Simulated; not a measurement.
# ScBr: one candidate structure, part 2 of 3

Where does ScBr go from the start given, LiPd type (P-6m2, No. 187)?

DFT PBE, scalar-relativistic, plane waves, PAW.

**3. Relaxing cell and atoms (candidate A)**

Input file input.yaml:

```yaml
crystal:
  lattice:
    - [3.4009845236, 0.0, 0.0]
    - [-1.7004922618, 2.9453389954, 0.0]
    - [0.0, 0.0, 5.0996349296]
  atoms:
    - { symbol: Sc, position: [0.6666666667, 0.3333333333, 0.0] }
    - { symbol: Br, position: [0.0, 0.0, 0.5] }
basis:
  ecutwfc: 420
kpoints:
  mp_grid: { grid: [12, 12, 8] }
hamiltonian:
  xc: pbe
scf:
  occupations: { method: gaussian, width: 0.01 }
output:
  forces: true
  stress: true
  eigenvalues: true
relax:
  adjacent_minimum: "off"
  f_tol: 0.01
  max_steps: 80
  cell: { stress_tol: 0.05 }
```

On the command line:

```console
> dft run input.yaml --threads 1 --pin off --max-ram 2560MiB --backend cpu --events-out ev --progress --plain --runs-dir out
```

Standard output:

```text
Warning: RAYON_NUM_THREADS=1 ignored (pool sized by the plan → 1); use --threads N
Engine: dft, aarch64-unknown-linux-gnu
Pseudopotentials: kind: paw
Pseudopotential: Sc, paw, valence charge 11, recommended cutoff 420 eV (normal), Sc.paw
Pseudopotential: Br, paw, valence charge 7, recommended cutoff 420 eV (normal), Br.paw
Functional definition: PBE
  parameter kappa = 0.804
  parameter beta = 0.06672455060314922
  exchange = pbe_x(kappa = kappa, mu = beta*pi^2/3)
  correlation = pbe_c(beta = beta)
Crystal: 2 atoms, lattice volume = 51.083 Å³
Basis set: ecut = 420 eV, 989 PW (Γ), exchange–correlation on 48×48×72 points (8 copies of the dense FFT grid, shifted against one another)
Bands: 13, of which v1, the nominal top of the filled ones, is band 9 counted from 1 (8 counted from 0)
Symmetry: 12 space group operations
Space group: P-6m2 (ITA 187), of the structure as read, at distance tolerance 3.7e-5 Å
k-points: 95 of 1152 (time reversal used)
Non-local potential: Sc, projectors of the file, l = 0: 3, l = 1: 2, l = 2: 3, l = 3: 1
Non-local potential: Br, projectors of the file, l = 0: 2, l = 1: 2, l = 2: 2
PAW form: soft (Blöchl's): semilocal exchange-correlation on the pseudo side does not see the compensation charge
PAW one-centre angular grid: Sc, 590 points (default); XC on 64 Gauss nodes
PAW one-centre angular grid: Br, 110 points (default); XC on 64 Gauss nodes
Initial density: superposition of atomic densities (neutral atoms: chi_scale 0, normalization atom), corrected by the library's trained network
Initial wavefunctions: pseudopotential atomic-orbital guess
Functional: x = pbe(κ = 0.804, μ = 0.2195149727645171), c = pbe(β = 0.06672455060314922)
SCF iter   1: F=—  HF=-4920.299393 eV  |F-HF|=—  |Δ(HF+E_count)|=         —  Δρ=2.67e-3  dr2=3.92e-3  ethr=1.77e-3  ⟨swp⟩=5.9  Hψ=6453  notcnv=0
preconditioner: auto → none  [insulator: Δε(μ)=0.085 eV  Ē_g=7.180 eV  σ=0.010 eV  W_gap=0.50  n_scr=8 (ndim 8)  ℏωp=16.4 eV  f_vac=0.000  D(μ)=1.18/eV (n_scr^D=2)  ε∞_Penn≈6.2]
SCF iter   2: F=—  HF=-4920.299002 eV  |F-HF|=—  |Δ(HF+E_count)|=   3.91e-4  Δρ=1.24e-3  dr2=6.25e-4  ethr=2.18e-5  ⟨swp⟩=2.8  Hψ=2983  notcnv=0  defer=2
SCF iter   3: F=—  HF=-4920.299269 eV  |F-HF|=—  |Δ(HF+E_count)|=   2.67e-4  Δρ=2.49e-4  dr2=1.77e-5  ethr=3.47e-6  ⟨swp⟩=2.2  Hψ=2050  notcnv=0  defer=2
SCF iter   4: F=—  HF=-4920.299258 eV  |F-HF|=—  |Δ(HF+E_count)|=   1.12e-5  Δρ=6.34e-5  dr2=1.00e-6  ethr=9.84e-8  ⟨swp⟩=2.4  Hψ=1828  notcnv=0  defer=2
iter 5 did not close the SCF: its close was put off for the readings that it lacked (scf_convergence_deferred on its scf_iter line)
SCF iter   5: F=-4920.299259 eV  HF=-4920.299259 eV  |F-HF|=2.07e-9  |Δ(HF+E_count)|=   1.32e-6  Δρ=5.45e-6  dr2=1.13e-8  ethr=5.58e-9  ⟨swp⟩=2.0  Hψ=1789  notcnv=0  defer=2
SCF iter   6: F=-4920.299259 eV  HF=-4920.299259 eV  |F-HF|=4.55e-10  |Δ(HF+E_count)|=   4.52e-9  Δρ=1.39e-6  dr2=7.26e-10  ethr=6.30e-11  ⟨swp⟩=2.6  Hψ=4423  notcnv=0
the search or the solves at the SCF's close seem to have found levels that the self-consistency loop had missed (the run counts 1). By its estimate they hold under 1e-12 electrons; where the run keeps them, the occupations were computed again with them
SCF 1 converged in 6 iterations: F = -4920.299259 eV  dr2 = 7.26e-10
relax step   1: F+E_penalty+E_count = -4920.29925922 eV  Δ(F+E_penalty+E_count) = +0.000e0 eV  max|allowed force component| = 1.388e-17 eV/Å  Δτ_max = 0.0000 Å  P = -3.853 GPa  Ω = 51.083 Å³  (6 SCF iters, dr2 threshold 1.00e-7 eV, accepted)
Crystal: 2 atoms, lattice volume = 49.275 Å³
Basis set: ecut = 420 eV, 941 PW (Γ), exchange–correlation on 48×48×72 points (8 copies of the dense FFT grid, shifted against one another)
Initial density: handed on by an earlier stage of this run
Initial wavefunctions: those handed on with the density
iter 1 solved again at ethr=3.83e-4 eV; its pass at ethr=3.10e-3 eV (dr2=6.89e-2 eV) is discarded
SCF iter   1: F=—  HF=-4920.525748 eV  |F-HF|=—  |Δ(HF+E_count)|=         —  Δρ=7.31e-3  dr2=6.96e-2  ethr=3.83e-4  ⟨swp⟩=1.0  Hψ=8494  notcnv=0
preconditioner: auto → none  [insulator: Δε(μ)=0.027 eV  Ē_g=7.418 eV  σ=0.010 eV  W_gap=0.83  n_scr=8 (ndim 8)  ℏωp=16.7 eV  f_vac=0.000  D(μ)=0.74/eV (n_scr^D=2)  ε∞_Penn≈6.1]
SCF iter   2: F=—  HF=-4920.508798 eV  |F-HF|=—  |Δ(HF+E_count)|=   1.69e-2  Δρ=2.16e-3  dr2=5.73e-3  ethr=3.83e-4  ⟨swp⟩=2.0  Hψ=1862  notcnv=0
SCF iter   3: F=—  HF=-4920.507374 eV  |F-HF|=—  |Δ(HF+E_count)|=   1.42e-3  Δρ=4.84e-4  dr2=1.04e-4  ethr=3.19e-5  ⟨swp⟩=2.0  Hψ=2387  notcnv=0
SCF iter   4: F=—  HF=-4920.507389 eV  |F-HF|=—  |Δ(HF+E_count)|=   1.54e-5  Δρ=1.04e-4  dr2=2.73e-6  ethr=5.79e-7  ⟨swp⟩=2.0  Hψ=1728  notcnv=0
iter 5 did not close the SCF: its close was put off for the readings that it lacked (scf_convergence_deferred on its scf_iter line)
SCF iter   5: F=-4920.507392 eV  HF=-4920.507392 eV  |F-HF|=6.13e-8  |Δ(HF+E_count)|=   2.89e-6  Δρ=1.58e-5  dr2=7.11e-8  ethr=1.52e-8  ⟨swp⟩=2.8  Hψ=2067  notcnv=0
SCF iter   6: F=-4920.507392 eV  HF=-4920.507392 eV  |F-HF|=3.03e-9  |Δ(HF+E_count)|=   7.75e-8  Δρ=2.94e-6  dr2=4.55e-9  ethr=3.95e-10  ⟨swp⟩=3.0  Hψ=4776  notcnv=0
SCF 2 converged in 6 iterations: F = -4920.507392 eV  dr2 = 4.55e-9
relax step   2: F+E_penalty+E_count = -4920.50739242 eV  Δ(F+E_penalty+E_count) = -2.081e-1 eV  max|allowed force component| = 9.252e-18 eV/Å  Δτ_max = 0.0000 Å  P = -3.637 GPa  Ω = 49.275 Å³  energy of the carried Pulay correction = +2.616e-4 eV  (6 SCF iters, dr2 threshold 2.00e-7 eV, accepted)
Crystal: 2 atoms, lattice volume = 46.728 Å³
Basis set: ecut = 420 eV, 915 PW (Γ), exchange–correlation on 48×48×72 points (8 copies of the dense FFT grid, shifted against one another)
iter 1 solved again at ethr=4.81e-4 eV; its pass at ethr=3.10e-3 eV (dr2=8.66e-2 eV) is discarded
SCF iter   1: F=—  HF=-4920.689936 eV  |F-HF|=—  |Δ(HF+E_count)|=         —  Δρ=8.53e-3  dr2=8.78e-2  ethr=4.81e-4  ⟨swp⟩=1.0  Hψ=8420  notcnv=0
preconditioner: auto → none  [insulator: Δε(μ)=0.053 eV  Ē_g=7.828 eV  σ=0.010 eV  W_gap=1.00  n_scr=8 (ndim 8)  ℏωp=17.1 eV  f_vac=0.000  D(μ)=0.00/eV (n_scr^D=0)  ε∞_Penn≈5.8]
SCF iter   2: F=—  HF=-4920.666999 eV  |F-HF|=—  |Δ(HF+E_count)|=   2.29e-2  Δρ=2.40e-3  dr2=6.42e-3  ethr=4.81e-4  ⟨swp⟩=2.2  Hψ=1928  notcnv=0
SCF iter   3: F=—  HF=-4920.665235 eV  |F-HF|=—  |Δ(HF+E_count)|=   1.76e-3  Δρ=5.75e-4  dr2=1.48e-4  ethr=3.56e-5  ⟨swp⟩=2.0  Hψ=2414  notcnv=0
SCF iter   4: F=—  HF=-4920.665249 eV  |F-HF|=—  |Δ(HF+E_count)|=   1.36e-5  Δρ=1.07e-4  dr2=2.54e-6  ethr=8.21e-7  ⟨swp⟩=2.0  Hψ=1753  notcnv=0
iter 5 did not close the SCF: its close was put off for the readings that it lacked (scf_convergence_deferred on its scf_iter line)
SCF iter   5: F=-4920.665251 eV  HF=-4920.665251 eV  |F-HF|=9.44e-8  |Δ(HF+E_count)|=   2.32e-6  Δρ=2.07e-5  dr2=9.47e-8  ethr=1.41e-8  ⟨swp⟩=2.6  Hψ=2060  notcnv=0
SCF iter   6: F=-4920.665251 eV  HF=-4920.665251 eV  |F-HF|=4.27e-9  |Δ(HF+E_count)|=   1.12e-7  Δρ=3.70e-6  dr2=6.55e-9  ethr=5.26e-10  ⟨swp⟩=3.0  Hψ=4816  notcnv=0
SCF 3 converged in 6 iterations: F = -4920.665251 eV  dr2 = 6.55e-9
relax step   3: F+E_penalty+E_count = -4920.66525095 eV  Δ(F+E_penalty+E_count) = -1.579e-1 eV  max|allowed force component| = 3.238e-17 eV/Å  Δτ_max = 0.0000 Å  P = -2.472 GPa  Ω = 46.728 Å³  energy of the carried Pulay correction = +6.323e-4 eV  (6 SCF iters, dr2 threshold 2.00e-7 eV, accepted)
Crystal: 2 atoms, lattice volume = 44.421 Å³
Basis set: ecut = 420 eV, 879 PW (Γ), exchange–correlation on 48×48×72 points (8 copies of the dense FFT grid, shifted against one another)
iter 1 solved again at ethr=4.14e-4 eV; its pass at ethr=3.10e-3 eV (dr2=7.46e-2 eV) is discarded
SCF iter   1: F=—  HF=-4920.789955 eV  |F-HF|=—  |Δ(HF+E_count)|=         —  Δρ=8.62e-3  dr2=7.55e-2  ethr=4.14e-4  ⟨swp⟩=1.0  Hψ=8402  notcnv=0
preconditioner: auto → none  [insulator: Δε(μ)=0.043 eV  Ē_g=5.827 eV  σ=0.010 eV  W_gap=1.00  n_scr=8 (ndim 8)  ℏωp=15.8 eV  f_vac=0.000  D(μ)=0.02/eV (n_scr^D=0)  ε∞_Penn≈8.3]
SCF iter   2: F=—  HF=-4920.775341 eV  |F-HF|=—  |Δ(HF+E_count)|=   1.46e-2  Δρ=6.38e-3  dr2=2.38e-2  ethr=4.14e-4  ⟨swp⟩=2.9  Hψ=2435  notcnv=0
SCF iter   3: F=—  HF=-4920.768410 eV  |F-HF|=—  |Δ(HF+E_count)|=   6.93e-3  Δρ=1.44e-3  dr2=6.49e-4  ethr=1.32e-4  ⟨swp⟩=2.4  Hψ=2642  notcnv=0
SCF iter   4: F=—  HF=-4920.768378 eV  |F-HF|=—  |Δ(HF+E_count)|=   3.14e-5  Δρ=1.85e-4  dr2=1.26e-5  ethr=3.60e-6  ⟨swp⟩=2.7  Hψ=2319  notcnv=0
SCF iter   5: F=—  HF=-4920.768390 eV  |F-HF|=—  |Δ(HF+E_count)|=   1.14e-5  Δρ=5.62e-5  dr2=5.55e-7  ethr=7.03e-8  ⟨swp⟩=2.0  Hψ=1622  notcnv=0
SCF iter   6: F=-4920.768390 eV  HF=-4920.768390 eV  |F-HF|=4.56e-8  |Δ(HF+E_count)|=   6.29e-7  Δρ=9.26e-6  dr2=5.94e-8  ethr=1.11e-9  ⟨swp⟩=6.0  Hψ=6033  notcnv=0
SCF 4 converged in 6 iterations: F = -4920.768390 eV  dr2 = 5.94e-8
relax step   4: F+E_penalty+E_count = -4920.76839035 eV  Δ(F+E_penalty+E_count) = -1.031e-1 eV  max|allowed force component| = 3.701e-17 eV/Å  Δτ_max = 0.0000 Å  P = -1.009 GPa  Ω = 44.421 Å³  energy of the carried Pulay correction = +9.991e-4 eV  (6 SCF iters, dr2 threshold 2.00e-7 eV, accepted)
Crystal: 2 atoms, lattice volume = 42.731 Å³
Basis set: ecut = 420 eV, 811 PW (Γ), exchange–correlation on 48×48×72 points (8 copies of the dense FFT grid, shifted against one another)
iter 1 solved again at ethr=3.23e-4 eV; its pass at ethr=3.10e-3 eV (dr2=5.82e-2 eV) is discarded
SCF iter   1: F=—  HF=-4920.830244 eV  |F-HF|=—  |Δ(HF+E_count)|=         —  Δρ=8.57e-3  dr2=5.88e-2  ethr=3.23e-4  ⟨swp⟩=1.0  Hψ=8473  notcnv=0
preconditioner: auto → none  [metal: Δε(μ)=0.007 eV  Ē_g=6.261 eV  σ=0.010 eV  W_gap=0.40  n_scr=8 (ndim 8)  ℏωp=16.1 eV  f_vac=0.000  D(μ)=1.50/eV (n_scr^D=8)]
SCF iter   2: F=—  HF=-4920.818455 eV  |F-HF|=—  |Δ(HF+E_count)|=   1.18e-2  Δρ=5.45e-3  dr2=1.53e-2  ethr=3.23e-4  ⟨swp⟩=2.5  Hψ=2426  notcnv=0
SCF iter   3: F=—  HF=-4920.813998 eV  |F-HF|=—  |Δ(HF+E_count)|=   4.46e-3  Δρ=1.43e-3  dr2=5.87e-4  ethr=8.47e-5  ⟨swp⟩=2.7  Hψ=2906  notcnv=0
SCF iter   4: F=—  HF=-4920.814016 eV  |F-HF|=—  |Δ(HF+E_count)|=   1.77e-5  Δρ=1.82e-4  dr2=7.64e-6  ethr=3.26e-6  ⟨swp⟩=2.9  Hψ=2345  notcnv=0
SCF iter   5: F=—  HF=-4920.814031 eV  |F-HF|=—  |Δ(HF+E_count)|=   1.49e-5  Δρ=3.62e-5  dr2=2.71e-7  ethr=4.24e-8  ⟨swp⟩=2.0  Hψ=1628  notcnv=0
SCF iter   6: F=-4920.814031 eV  HF=-4920.814031 eV  |F-HF|=3.09e-9  |Δ(HF+E_count)|=   2.90e-7  Δρ=5.57e-6  dr2=1.25e-8  ethr=1.11e-9  ⟨swp⟩=6.0  Hψ=5572  notcnv=0
SCF 5 converged in 6 iterations: F = -4920.814031 eV  dr2 = 1.25e-8
relax step   5: F+E_penalty+E_count = -4920.81403125 eV  Δ(F+E_penalty+E_count) = -4.564e-2 eV  max|allowed force component| = 2.313e-17 eV/Å  Δτ_max = 0.0000 Å  P = +0.118 GPa  Ω = 42.731 Å³  energy of the carried Pulay correction = +1.299e-3 eV  (6 SCF iters, dr2 threshold 2.00e-7 eV, accepted)
Crystal: 2 atoms, lattice volume = 43.014 Å³
Basis set: ecut = 420 eV, 823 PW (Γ), exchange–correlation on 48×48×72 points (8 copies of the dense FFT grid, shifted against one another)
iter 1 solved again at ethr=3.03e-5 eV; its pass at ethr=3.10e-3 eV (dr2=5.45e-3 eV) is discarded
SCF iter   1: F=—  HF=-4920.818153 eV  |F-HF|=—  |Δ(HF+E_count)|=         —  Δρ=2.96e-3  dr2=5.36e-3  ethr=3.03e-5  ⟨swp⟩=2.0  Hψ=8648  notcnv=0
preconditioner: auto → none  [insulator: Δε(μ)=0.096 eV  Ē_g=6.492 eV  σ=0.010 eV  W_gap=0.58  n_scr=8 (ndim 8)  ℏωp=16.0 eV  f_vac=0.000  D(μ)=1.15/eV (n_scr^D=8)  ε∞_Penn≈7.1]
SCF iter   2: F=—  HF=-4920.816875 eV  |F-HF|=—  |Δ(HF+E_count)|=   1.28e-3  Δρ=1.34e-3  dr2=8.20e-4  ethr=2.98e-5  ⟨swp⟩=3.0  Hψ=2468  notcnv=0
SCF iter   3: F=—  HF=-4920.816692 eV  |F-HF|=—  |Δ(HF+E_count)|=   1.83e-4  Δρ=5.46e-4  dr2=1.09e-4  ethr=4.56e-6  ⟨swp⟩=2.3  Hψ=2388  notcnv=0
SCF iter   4: F=—  HF=-4920.816699 eV  |F-HF|=—  |Δ(HF+E_count)|=   7.05e-6  Δρ=2.37e-4  dr2=1.71e-5  ethr=6.07e-7  ⟨swp⟩=2.0  Hψ=1403  notcnv=0
SCF iter   5: F=—  HF=-4920.816700 eV  |F-HF|=—  |Δ(HF+E_count)|=   1.57e-6  Δρ=5.52e-5  dr2=8.31e-7  ethr=9.50e-8  ⟨swp⟩=2.6  Hψ=1777  notcnv=0
SCF iter   6: F=-4920.816701 eV  HF=-4920.816701 eV  |F-HF|=1.63e-8  |Δ(HF+E_count)|=   2.24e-7  Δρ=8.86e-6  dr2=1.29e-8  ethr=1.11e-9  ⟨swp⟩=6.0  Hψ=5746  notcnv=0
SCF 6 converged in 6 iterations: F = -4920.816701 eV  dr2 = 1.29e-8
relax step   6: F+E_penalty+E_count = -4920.81670067 eV  Δ(F+E_penalty+E_count) = -2.669e-3 eV  max|allowed force component| = 2.776e-17 eV/Å  Δτ_max = 0.0000 Å  P = -0.626 GPa  Ω = 43.014 Å³  energy of the carried Pulay correction = +1.275e-3 eV  (6 SCF iters, dr2 threshold 2.00e-7 eV, accepted)
Crystal: 2 atoms, lattice volume = 42.407 Å³
iter 1 solved again at ethr=6.35e-6 eV; its pass at ethr=3.10e-3 eV (dr2=1.14e-3 eV) is discarded
SCF iter   1: F=—  HF=-4920.818357 eV  |F-HF|=—  |Δ(HF+E_count)|=         —  Δρ=9.07e-4  dr2=1.04e-3  ethr=6.35e-6  ⟨swp⟩=2.0  Hψ=8480  notcnv=0
preconditioner: auto → none  [insulator: Δε(μ)=0.090 eV  Ē_g=6.556 eV  σ=0.010 eV  W_gap=0.58  n_scr=8 (ndim 8)  ℏωp=16.1 eV  f_vac=0.000  D(μ)=1.15/eV (n_scr^D=8)  ε∞_Penn≈7.1]
SCF iter   2: F=—  HF=-4920.818052 eV  |F-HF|=—  |Δ(HF+E_count)|=   3.05e-4  Δρ=6.31e-4  dr2=1.98e-4  ethr=5.80e-6  ⟨swp⟩=2.2  Hψ=2126  notcnv=0
SCF iter   3: F=—  HF=-4920.818007 eV  |F-HF|=—  |Δ(HF+E_count)|=   4.49e-5  Δρ=1.34e-4  dr2=1.16e-5  ethr=1.10e-6  ⟨swp⟩=2.6  Hψ=2382  notcnv=0
SCF iter   4: F=—  HF=-4920.818004 eV  |F-HF|=—  |Δ(HF+E_count)|=   2.65e-6  Δρ=4.63e-5  dr2=6.56e-7  ethr=6.44e-8  ⟨swp⟩=2.2  Hψ=1596  notcnv=0
SCF iter   5: F=-4920.818004 eV  HF=-4920.818004 eV  |F-HF|=1.20e-8  |Δ(HF+E_count)|=   6.88e-8  Δρ=8.52e-6  dr2=1.71e-8  ethr=1.11e-9  ⟨swp⟩=5.1  Hψ=4350  notcnv=0
SCF 7 converged in 5 iterations: F = -4920.818004 eV  dr2 = 1.71e-8
relax step   7: F+E_penalty+E_count = -4920.81800417 eV  Δ(F+E_penalty+E_count) = -1.303e-3 eV  max|allowed force component| = 4.626e-17 eV/Å  Δτ_max = 0.0000 Å  P = +0.245 GPa  Ω = 42.407 Å³  energy of the carried Pulay correction = +1.369e-3 eV  (5 SCF iters, dr2 threshold 2.00e-7 eV, accepted)
Crystal: 2 atoms, lattice volume = 42.599 Å³
iter 1 solved again at ethr=1.54e-6 eV; its pass at ethr=3.10e-3 eV (dr2=2.78e-4 eV) is discarded
SCF iter   1: F=—  HF=-4920.818224 eV  |F-HF|=—  |Δ(HF+E_count)|=         —  Δρ=5.52e-4  dr2=2.73e-4  ethr=1.54e-6  ⟨swp⟩=2.1  Hψ=7907  notcnv=0
preconditioner: auto → none  [insulator: Δε(μ)=0.088 eV  Ē_g=6.568 eV  σ=0.010 eV  W_gap=0.58  n_scr=8 (ndim 8)  ℏωp=16.1 eV  f_vac=0.000  D(μ)=1.15/eV (n_scr^D=8)  ε∞_Penn≈7.0]
SCF iter   2: F=—  HF=-4920.818163 eV  |F-HF|=—  |Δ(HF+E_count)|=   6.08e-5  Δρ=3.68e-4  dr2=6.80e-5  ethr=1.52e-6  ⟨swp⟩=2.1  Hψ=2363  notcnv=0
SCF iter   3: F=—  HF=-4920.818156 eV  |F-HF|=—  |Δ(HF+E_count)|=   7.45e-6  Δρ=8.48e-5  dr2=2.32e-6  ethr=3.78e-7  ⟨swp⟩=2.9  Hψ=2408  notcnv=0
SCF iter   4: F=-4920.818156 eV  HF=-4920.818156 eV  |F-HF|=5.66e-9  |Δ(HF+E_count)|=   2.68e-7  Δρ=1.12e-5  dr2=2.90e-8  ethr=1.11e-9  ⟨swp⟩=3.2  Hψ=5180  notcnv=0
the search or the solves at the SCF's close seem to have found levels that the self-consistency loop had missed (the run counts 1). By its estimate they hold under 1e-12 electrons; where the run keeps them, the occupations were computed again with them
SCF 8 converged in 4 iterations: F = -4920.818156 eV  dr2 = 2.90e-8
relax step   8: F+E_penalty+E_count = -4920.81815555 eV  Δ(F+E_penalty+E_count) = -1.514e-4 eV  max|allowed force component| = 5.551e-17 eV/Å  Δτ_max = 0.0000 Å  P = +0.009 GPa  Ω = 42.599 Å³  energy of the carried Pulay correction = +1.336e-3 eV  (4 SCF iters, dr2 threshold 2.00e-7 eV, accepted)
Basis set: ecut = 420 eV, 823 PW (Γ), exchange–correlation on 48×48×54 points (8 copies of the dense FFT grid, shifted against one another)
Initial wavefunctions: pseudopotential atomic-orbital guess (no wavefunctions were taken with the density)
iter 1 solved again at ethr=7.31e-7 eV; its pass at ethr=3.10e-3 eV (dr2=1.32e-4 eV) is discarded
SCF iter   1: F=—  HF=-4920.817624 eV  |F-HF|=—  |Δ(HF+E_count)|=         —  Δρ=1.37e-4  dr2=9.21e-7  ethr=7.31e-7  ⟨swp⟩=3.1  Hψ=10357  notcnv=0
preconditioner: auto → none  [insulator: Δε(μ)=0.088 eV  Ē_g=6.554 eV  σ=0.010 eV  W_gap=0.58  n_scr=8 (ndim 8)  ℏωp=16.1 eV  f_vac=0.000  D(μ)=1.15/eV (n_scr^D=8)  ε∞_Penn≈7.0]
SCF iter   2: F=—  HF=-4920.817634 eV  |F-HF|=—  |Δ(HF+E_count)|=   1.02e-5  Δρ=6.73e-5  dr2=2.11e-7  ethr=5.12e-9  ⟨swp⟩=2.3  Hψ=2068  notcnv=0
SCF iter   3: F=—  HF=-4920.817635 eV  |F-HF|=—  |Δ(HF+E_count)|=   1.05e-6  Δρ=9.33e-6  dr2=2.85e-8  ethr=1.17e-9  ⟨swp⟩=2.1  Hψ=1985  notcnv=0
SCF iter   4: F=—  HF=-4920.817635 eV  |F-HF|=—  |Δ(HF+E_count)|=   1.50e-9  Δρ=3.01e-6  dr2=3.24e-9  ethr=1.58e-10  ⟨swp⟩=2.0  Hψ=2071  notcnv=0
SCF iter   5: F=—  HF=-4920.817635 eV  |F-HF|=—  |Δ(HF+E_count)|=  2.26e-10  Δρ=8.00e-7  dr2=6.18e-11  ethr=1.80e-11  ⟨swp⟩=2.1  Hψ=1630  notcnv=0
SCF iter   6: F=-4920.817635 eV  HF=-4920.817635 eV  |F-HF|=5.46e-12  |Δ(HF+E_count)|=  1.46e-10  Δρ=1.67e-7  dr2=3.37e-12  ethr=1.00e-12  ⟨swp⟩=6.0  Hψ=5401  notcnv=0
SCF 9 converged in 6 iterations: F = -4920.817635 eV  dr2 = 3.37e-12
relax step   9: F+E_penalty+E_count = -4920.81763474 eV  Δ(F+E_penalty+E_count) = +5.208e-4 eV  max|allowed force component| = 4.395e-17 eV/Å  Δτ_max = 0.0000 Å  P = -0.004 GPa  Ω = 42.599 Å³  stress off target by 5.16e-3 GPa  SCF on the basis re-selected at this cell (its energy is not comparable with the rows above)  (6 SCF iters)
basis re-selected at this cell: Δ(F+E_penalty+E_count) = +5.208e-4 eV, ΔP = -0.012 GPa vs the last step (what re-selecting the basis moved, of the pressure what is left beyond the Pulay correction that the steps carried, after the strain that the cell walked since its last selection, with what the two solves' SCF thresholds leave and, on support functions, any second-order correction that the steps lacked; it is no measure of the basis error at this ecutwfc). The dense FFT grid was sized anew with the basis: this SCF ran on 24×24×27 points, the steps before it on 24×24×36, so part of this shift can come from that change (see relax.cell in the input reference). This SCF's stress stands 5.16e-3 GPa from its target on what of the cell is left free (relax.cell.stress_tol is 5.00e-2 GPa) and its largest allowed force component is 4.39e-17 eV/Å (relax.f_tol is 1.00e-2 eV/Å): within both
SCF converged after 6 iterations
Free energy (F): -4920.817635 eV
Harris-Foulkes:  -4920.817635 eV  (|F-HF|=5.46e-12)
Internal energy: -4920.817577 eV  (E = F + TS)
E sigma→0 (E₀):  -4920.817606 eV
Entropy (-TS):   -0.000058 eV (-0.029 meV/atom)
Fermi energy:    11.285275 eV
--- Per-component energies (eV) ---
  E_band       = -147.889111
  E_kinetic    = 397.467191
  E_local      = -992.567779  (includes V_loc(G=0)·N_el)
  E_nonlocal   = 154.579811
  E_hartree    = 328.037592
  E_xc         = -370.082457
  E_vxc        = -234.593048  (∫ρ·V_xc dr)
  E_paw        = -3202.914228  (= ΣΔE_a)
  E_vpaw       = -128.850484  (= ΣTr[D̂ρ^β])
  E_aug_tail   = 0.000011  (compensation charges beyond the density's cutoff)
  E_ewald      = -1235.337718
  E_smearing   = -0.000058  (= −TS)
  E_closure    = 0.000000  (closes the sum)
  Σ components = -4920.817635   (vs F -4920.817635, Δ=0.00e0)
--- Forces (eV/Å), atoms counted from 1 ---
  atom   1  Sc    -0.00000000     0.00000000     0.00000000
  atom   2  Br    -0.00000000     0.00000000     0.00000000
  max |Σ_I F_I| component: 9.71e-17 eV/Å
--- Stress (GPa, compression-positive) ---
       -0.005163      -0.000000      -0.000000
        0.000000      -0.005163      -0.000000
       -0.000000      -0.000000      -0.000938
  P = ⅓ Tr σ = -0.0038 GPa (-0.038 kbar)
--- Band table (eV; the first three rows and the last of 95) ---
  k-point 0: bands = ["-39.0284", "-17.8564", "-17.5325", "-17.5325", "-7.4027", "5.0259", "6.7695", "6.7695", "8.8992", "11.6900", "12.6663", "12.6663", "12.7719"]
  k-point 1: bands = ["-39.0281", "-17.8653", "-17.5320", "-17.5320", "-7.3547", "4.5661", "6.7866", "6.7866", "9.4315", "11.9389", "12.3009", "12.3009", "13.0347"]
  k-point 2: bands = ["-39.0275", "-17.8868", "-17.5309", "-17.5309", "-7.2359", "3.7338", "6.8273", "6.8273", "10.4072", "11.9768", "11.9768", "12.6772", "13.0666"]
  k-point 94: bands = ["-39.0072", "-17.8580", "-17.6526", "-17.6398", "-6.4368", "3.9571", "4.3304", "4.4047", "10.8305", "12.7390", "12.8212", "13.7945", "13.9153"]
--- Relaxed structure (8 steps of the walk, 8 accepted, 1 SCFs on fresh bases) ---
  F+E_penalty+E_count = -4920.81763474 eV   max|allowed force component| = 4.395e-17 eV/Å   (the final SCF, on the basis selected at the relaxed cell)
  cell:  # Å, volume = 42.5987 Å³
    - [3.4984920650162796, 0.0, 0.0]
    - [-1.7492460325081398, 3.029783003242378, 0.0]
    - [0.0, 0.0, 4.018873404992537]
  atoms:
    - { symbol: Sc, position: [0.6666666666666665, 0.33333333333333337, 0.0] }
    - { symbol: Br, position: [-3.700743415524895e-17, 2.0488577042998564e-33, 0.5] }
```

Run time: 56 s. Hardware: 1 thread of Arm Neoverse V2, shared host; peak memory 0.38 GiB.

The steps of the relaxation:

| step | E - E(step 1) (eV/cell) | largest force component (eV/Å) | pressure (GPa) | volume (Å³) |
| --- | --- | --- | --- | --- |
| 1 | 0.0000 | 0.0000 | -3.85 | 51.08 |
| 2 | -0.2081 | 0.0000 | -3.64 | 49.28 |
| 3 | -0.3660 | 0.0000 | -2.47 | 46.73 |
| 4 | -0.4691 | 0.0000 | -1.01 | 44.42 |
| 5 | -0.5148 | 0.0000 | 0.12 | 42.73 |
| 6 | -0.5174 | 0.0000 | -0.63 | 43.01 |
| 7 | -0.5187 | 0.0000 | 0.24 | 42.41 |
| 8 | -0.5189 | 0.0000 | 0.01 | 42.60 |
| 9 | -0.5184 | 0.0000 | 0.00 | 42.60 |

Step 1 is the start. Step 9 repeats the geometry before it on a plane-wave basis chosen anew for that cell, so its energy need not be comparable with the rows above.

|  | before | after | change |
| --- | --- | --- | --- |
| a (Å) | 3.401 | 3.498 | +2.9 % |
| b (Å) | 3.401 | 3.498 | +2.9 % |
| c (Å) | 5.100 | 4.019 | -21.2 % |
| volume (Å³/atom) | 25.54 | 21.30 | -16.6 % |
| shortest distance (Å) | 3.218 | 2.849 | -11.5 % |
| space group (0.01 Å) | P-6m2 | P-6m2 | same |

Forces and stress were held to the start's 12 operations: a distortion of lower symmetry was not tested.

(Continued in part 3 of 3.)
